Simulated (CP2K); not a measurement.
# AlH2BrF− (SMILES [F][AlH2-][Br]) in CP2K

Aim: energy and gradient of AlH2BrF−.

The results are computed with CP2K 2026.2.

5 further runs of the same task are left out: 2 that didn't finish, 3 set aside as unsound or not needed.

### Step 1. The molecule

AlH2BrF− has 5 atoms, charge -1, and is taken as a singlet. As SMILES, `[F][AlH2-][Br]`. Geometry: a GFN2-xTB relaxation, a rough one for these elements and not checked as a minimum.

Bond lengths: F1–Al2 1.688 Å, Al2–Br3 2.316 Å, Al2–H4 1.582 Å, Al2–H5 1.583 Å. Angles: F1–Al2–Br3 111.0°, F1–Al2–H4 109.8°, F1–Al2–H5 109.8°, Br3–Al2–H4 106.3°, Br3–Al2–H5 106.2°, H4–Al2–H5 113.6°.

### Step 2. The job

Contents of molecule.inp:

```
&GLOBAL
  PROJECT_NAME molecule
  RUN_TYPE ENERGY_FORCE
  PRINT_LEVEL MEDIUM
&END GLOBAL

&FORCE_EVAL
  METHOD QUICKSTEP
  &DFT
    CHARGE -1
    &QS
      METHOD AM1
      EPS_DEFAULT 1.0E-10
      &SE
        &COULOMB
          CUTOFF [angstrom] 50
          RC_RANGE [angstrom] 0
        &END COULOMB
        &EXCHANGE
          CUTOFF [angstrom] 50
          RC_RANGE [angstrom] 0
        &END EXCHANGE
      &END SE
    &END QS
    &POISSON
      PERIODIC NONE
      POISSON_SOLVER ANALYTIC
    &END POISSON
    &SCF
      GUESS ATOMIC
      EPS_SCF 1.0E-06
      MAX_SCF 50
      &OT
        MINIMIZER DIIS
        PRECONDITIONER FULL_SINGLE_INVERSE
      &END OT
      &OUTER_SCF
        EPS_SCF 1.0E-06
        MAX_SCF 10
      &END OUTER_SCF
    &END SCF
    &PRINT
      &MOMENTS
        PERIODIC F
        REFERENCE COM
        MAX_MOMENT 1
      &END MOMENTS
      &MO_CUBES
        NLUMO 5
        NHOMO -1
        WRITE_CUBE F
      &END MO_CUBES
      &HIRSHFELD OFF
      &END HIRSHFELD
    &END PRINT
  &END DFT
  &SUBSYS
    &CELL
      ABC 13 12.6 12.4
      PERIODIC NONE
    &END CELL
    &COORD
      F     -1.213430     0.305530     1.207960
      Al    -0.128150     0.082510    -0.066010
      Br     1.755180    -1.067620     0.637910
      H     -0.796400    -0.806870    -1.191340
      H      0.382800     1.486460    -0.588530
    &END COORD
    &TOPOLOGY
      &CENTER_COORDINATES
      &END CENTER_COORDINATES
    &END TOPOLOGY
  &END SUBSYS
  &PRINT
    &FORCES ON
    &END FORCES
  &END PRINT
&END FORCE_EVAL
```

On the command line:

```sh
$ OMP_NUM_THREADS=1 cp2k.psmp -i molecule.inp -o molecule.out
```

The log of the run:

```text
Possible matches for unknown keyword

 GUESS

   subsection GCE in section %__ROOT__%FORCE_EVAL%DFT%SCF score:  107
   subsection GCE in section %__ROOT__%FORCE_EVAL%DFT%XAS%SCF score:  107
   keyword SCF_GUESS in section %__ROOT__%FORCE_EVAL%DFT%SCF score:  106
   enum EHT in section %__ROOT__%FORCE_EVAL%DFT%SCF for keyword SCF_GUESS score:  106
   subsection SMEAR in section %__ROOT__%FORCE_EVAL%DFT%SCF score:  106

 *******************************************************************************
 *   ___                                                                       *
 *  /   \                                                                      *
 * [ABORT]                                                                     *
 *  \___/              found an unknown keyword GUESS in section SCF           *
 *    |                                                                        *
 *  O/|                                                                        *
 * /| |                                                                        *
 * / \                                               input/input_parsing.F:253 *
 *******************************************************************************

 ===== Routine Calling Stack =====

            5 section_vals_parse
            4 section_vals_parse
            3 section_vals_parse
            2 section_vals_parse
            1 read_input

Program received signal SIGABRT: Process abort signal.

Backtrace for this error:
#0  0x56bf6511f957 in ???
#1  0x56bf859d4cac in __pthread_kill_implementation
#2  0x56bf8597bfb7 in raise
#3  0x56bf85965d37 in abort
#4  0x56bf657f2d83 in ???
#5  0x56bf657f4297 in ???
#6  0x56bf659642b7 in ???
#7  0x56bf659638f7 in ???
#8  0x56bf659638f7 in ???
#9  0x56bf659638f7 in ???
#10  0x56bf65239807 in ???
#11  0x56bf65aa4e8b in ???
#12  0x56bf65aa9d0b in ???
#13  0x56bf651c0db3 in ???
#14  0x56bf651bef13 in ???
#15  0x56bf85966573 in __libc_start_call_main
#16  0x56bf85966657 in __libc_start_main_impl
#17  0x56bf651bf06f in ???
#18  0xffffffffffffffff in ???
```

Run time: 0.22 s. Hardware: 1 thread of Arm Neoverse V2, shared host.

### Step 3. Reading the log

The input was rejected.

The telling line is `\___/              found an unknown keyword GUESS in section SCF`. The fault: the input text is malformed or holds a word that the program doesn't know.
